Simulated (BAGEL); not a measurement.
**HF/6-31G(d) (density fitting with qzvpp-jkfit, spherical functions) run of CH4S2Si (SMILES CS[Si]S)**

What is the electronic atomisation energy of CH4S2Si at HF/6-31G* (density fitting with qzvpp-jkfit, spherical functions)? 

The results are computed with BAGEL 1.2.2.

18 further runs of the same task are left out: 18 set aside as unsound or not needed.

## 1. The system as given

CH4S2Si: 8 atoms, total charge 0, spin state singlet. SMILES: `CS[Si]S`. The shape is that of a PBE0-D4/def2-TZVP optimisation. This is a higher conformer, about 8 kJ/mol above the lowest found by a separate search.

Bond lengths: C1–S2 1.808 Å, S2–Si3 2.128 Å, Si3–S4 2.147 Å, C1–H5 1.090 Å, C1–H6 1.090 Å, C1–H7 1.090 Å, S4–H8 1.344 Å. Angles: C1–S2–Si3 113.2°, S2–Si3–S4 106.0°, S2–C1–H5 106.8°, S2–C1–H6 110.9°, S2–C1–H7 110.9°, Si3–S4–H8 102.9°, H5–C1–H6 108.8°, H5–C1–H7 108.8°, H6–C1–H7 110.5°.

## 2. The energy at HF/6-31G(d) (density fitting with qzvpp-jkfit, spherical functions)

input.json reads:

```json
{ "bagel" : [

{
  "title" : "molecule",
  "basis" : "6-31gs.json",
  "df_basis" : "qzvpp-jkfit",
  "angstrom" : true,
  "geometry" : [
    { "atom" : "C", "xyz" : [   -0.071800,    1.051200,   -0.291200 ] },
    { "atom" : "S", "xyz" : [    0.162900,    0.625600,    1.450300 ] },
    { "atom" : "Si", "xyz" : [    0.299000,   -1.470800,    1.791100 ] },
    { "atom" : "S", "xyz" : [    0.104000,   -2.397700,   -0.136100 ] },
    { "atom" : "H", "xyz" : [   -0.129800,    2.138200,   -0.344500 ] },
    { "atom" : "H", "xyz" : [   -1.002100,    0.630000,   -0.672400 ] },
    { "atom" : "H", "xyz" : [    0.773400,    0.714000,   -0.891300 ] },
    { "atom" : "H", "xyz" : [   -0.043300,   -1.347400,   -0.961600 ] }
  ]
},
{ "title" : "hf" },
{ "title" : "print", "file" : "orbitals.molden", "orbitals" : true }

]}
```

The basis set 6-31G* is read from a file made from the Basis Set Exchange's data (not shown).

On the command line:

```bash
$ BAGEL_NUM_THREADS=1 BAGEL input.json > input.out
```

Output:

```text
* using 1 threads per process

  ===============================================================
  ===============================================================

  *** Geometry ***

  { "atom" : "C", "xyz" : [     -0.135682,      1.986480,     -0.550288 ] },
  { "atom" : "S", "xyz" : [      0.307836,      1.182213,      2.740670 ] },
  { "atom" : "Si", "xyz" : [      0.565028,     -2.779409,      3.384688 ] },
  { "atom" : "S", "xyz" : [      0.196532,     -4.530996,     -0.257192 ] },
  { "atom" : "H", "xyz" : [     -0.245286,      4.040612,     -0.651011 ] },
  { "atom" : "H", "xyz" : [     -1.893695,      1.190527,     -1.270652 ] },
  { "atom" : "H", "xyz" : [      1.461514,      1.349264,     -1.684313 ] },
  { "atom" : "H", "xyz" : [     -0.081825,     -2.546217,     -1.817161 ] },

  Number of auxiliary basis functions:      531

  Since a DF basis is specified, we compute 2- and 3-index integrals:
    o Being stored without compression. Storage requirement is 0.025 GB

  Number of basis functions:       76
  Number of electrons      :       56

    * METHOD: MOLECULE                             0.30

  *** RHF ***

  === Nuclear Repulsion ===
   253.6936813559

      * DIIS with orbital gradients will be used.

  === RHF iteration (6-31gs.json) ===
      0      -1124.07261353          0.01001306           0.09
      1      -1124.13818808          0.00390840           0.08
      2      -1124.14812577          0.00140215           0.08
      3      -1124.14981019          0.00025424           0.08
      4      -1124.14990664          0.00008585           0.08
      5      -1124.14992279          0.00002957           0.08
      6      -1124.14992487          0.00001024           0.08
      7      -1124.14992510          0.00000305           0.09
      8      -1124.14992512          0.00000058           0.08
      9      -1124.14992512          0.00000020           0.09
     10      -1124.14992512          0.00000008           0.08
     11      -1124.14992512          0.00000002           0.09
     12      -1124.14992512          0.00000001           0.09
    * SCF iteration converged.

    * Permanent dipole moment:
           (    0.122829,    -0.596511,     0.778773) a.u.

    * METHOD: HF                                   1.29

    * METHOD: PRINT                                0.02

  ===============================================================
```

Wall time 1.8 s (1 thread of Arm Neoverse V1, shared host); peak memory 0.12 GiB.

## 3. The C atom

input.json reads:

```json
{ "bagel" : [

{
  "title" : "molecule",
  "basis" : "6-31gs.json",
  "df_basis" : "qzvpp-jkfit",
  "angstrom" : true,
  "geometry" : [
    { "atom" : "C", "xyz" : [    0.000000,    0.000000,    0.000000 ] }
  ]
},
{ "title" : "uhf", "nopen" : 2 },
{ "title" : "print", "file" : "orbitals.molden", "orbitals" : true }

]}
```

The basis set 6-31G* is read from a file made from the Basis Set Exchange's data (not shown).

Run the same way, it converges to -37.68057 Eh (log not shown).

## 4. The H atom, same level

input.json reads:

```json
{ "bagel": [

{
  "title": "molecule",
  "basis": "6-31gs.json",
  "df_basis": "qzvpp-jkfit",
  "angstrom": true,
  "geometry": [
    { "atom": "H", "xyz": [    0.000000,    0.000000,    0.000000 ] }
  ]
},
{ "title": "uhf", "nopen": 1 },
{ "title": "print", "file": "orbitals.molden", "orbitals": true }

]}
```

The basis set 6-31G* is read from a file made from the Basis Set Exchange's data (not shown).

Run the same way, it converges to -0.49823 Eh (log not shown).

## 5. The S atom, same level

input.json reads:

```json
{ "bagel": [

{
  "title": "molecule",
  "basis": "6-31gs.json",
  "df_basis": "qzvpp-jkfit",
  "angstrom": true,
  "geometry": [
    { "atom": "S", "xyz": [       0.000000,       0.000000,       0.000000 ] }
  ]
},

{
  "title": "uhf",
  "nopen": 2
},

{
  "title": "print",
  "file": "orbitals.molden",
  "orbitals": true
}

]}
```

The basis set 6-31G* is read from a file made from the Basis Set Exchange's data (not shown).

On the command line:

```bash
$ BAGEL_NUM_THREADS=1 BAGEL input.json > input.out
```

Output:

```text
* using 1 threads per process

  ===============================================================
  ===============================================================

  *** Geometry ***

  { "atom" : "S", "xyz" : [      0.000000,      0.000000,      0.000000 ] },

  Number of auxiliary basis functions:      128

  Since a DF basis is specified, we compute 2- and 3-index integrals:
    o Being stored without compression. Storage requirement is 0.000 GB

  Number of basis functions:       18
  Number of electrons      :       16

    * METHOD: MOLECULE                             0.02

  *** Open-shell HF ***

  === Nuclear Repulsion ===
     0.0000000000

      * DIIS with orbital gradients will be used.

  === UHF iteration (6-31gs.json) ===
      0       -397.46373833          0.00967745           0.00
      1       -397.47362110          0.00244437           0.00
      2       -397.47450265          0.00081301           0.00
      3       -397.47464336          0.00019969           0.00
      4       -397.47465112          0.00004384           0.00
      5       -397.47465152          0.00000274           0.00
      6       -397.47465154          0.00000034           0.00
      7       -397.47465155          0.00000017           0.00
      8       -397.47465155          0.00000004           0.00
      9       -397.47465155          0.00000000           0.00
    * SCF iteration converged.

    * S^2 (UHF) is 2.0057

    * Permanent dipole moment:
           (    0.000000,    -0.000000,    -0.000000) a.u.

    * METHOD: UHF                                  0.03

    * METHOD: PRINT                                0.00

  ===============================================================
```

Run time: 0.19 s. Hardware: 1 thread of Arm Neoverse V1, shared host.

## 6. The Si atom at the same level

input.json reads:

```json
{ "bagel": [

{
  "title": "molecule",
  "basis": "6-31gs.json",
  "df_basis": "qzvpp-jkfit",
  "angstrom": true,
  "geometry": [
    { "atom": "Si", "xyz": [       0.000000,       0.000000,       0.000000 ] }
  ]
},

{ "title": "uhf", "nopen": 2 },

{ "title": "print", "file": "orbitals.molden", "orbitals": true }

]}
```

The basis set 6-31G* is read from a file made from the Basis Set Exchange's data (not shown).

Run the same way, it converges to -288.83102 Eh (log not shown).

## 7. Results

At HF/6-31G* (density fitting with qzvpp-jkfit, spherical functions):

```
                     quantity           value
       molecule: total energy  -1124.14993 Eh
      molecule: dipole moment          2.51 D
        molecule: HOMO energy        -9.44 eV
        molecule: LUMO energy         0.96 eV
      molecule: HOMO–LUMO gap        10.40 eV
         C atom: total energy    -37.68057 Eh
        C atom: dipole moment          0.00 D
                 C atom: ⟨S²⟩           2.005
         H atom: total energy     -0.49823 Eh
        H atom: dipole moment          0.00 D
                 H atom: ⟨S²⟩           0.750
         S atom: total energy   -397.47465 Eh
        S atom: dipole moment          0.00 D
                 S atom: ⟨S²⟩           2.006
        Si atom: total energy   -288.83102 Eh
       Si atom: dipole moment          0.00 D
                Si atom: ⟨S²⟩           2.006
electronic atomisation energy       18.942 eV
```

Taking the molecule apart into free atoms costs 18.94 eV (1828 kJ/mol), before zero-point energy and without spin-orbit coupling. Hartree–Fock lacks the correlation of the bonding pairs, which as a rule makes this value much too low; in minimal bases other errors can mask that.
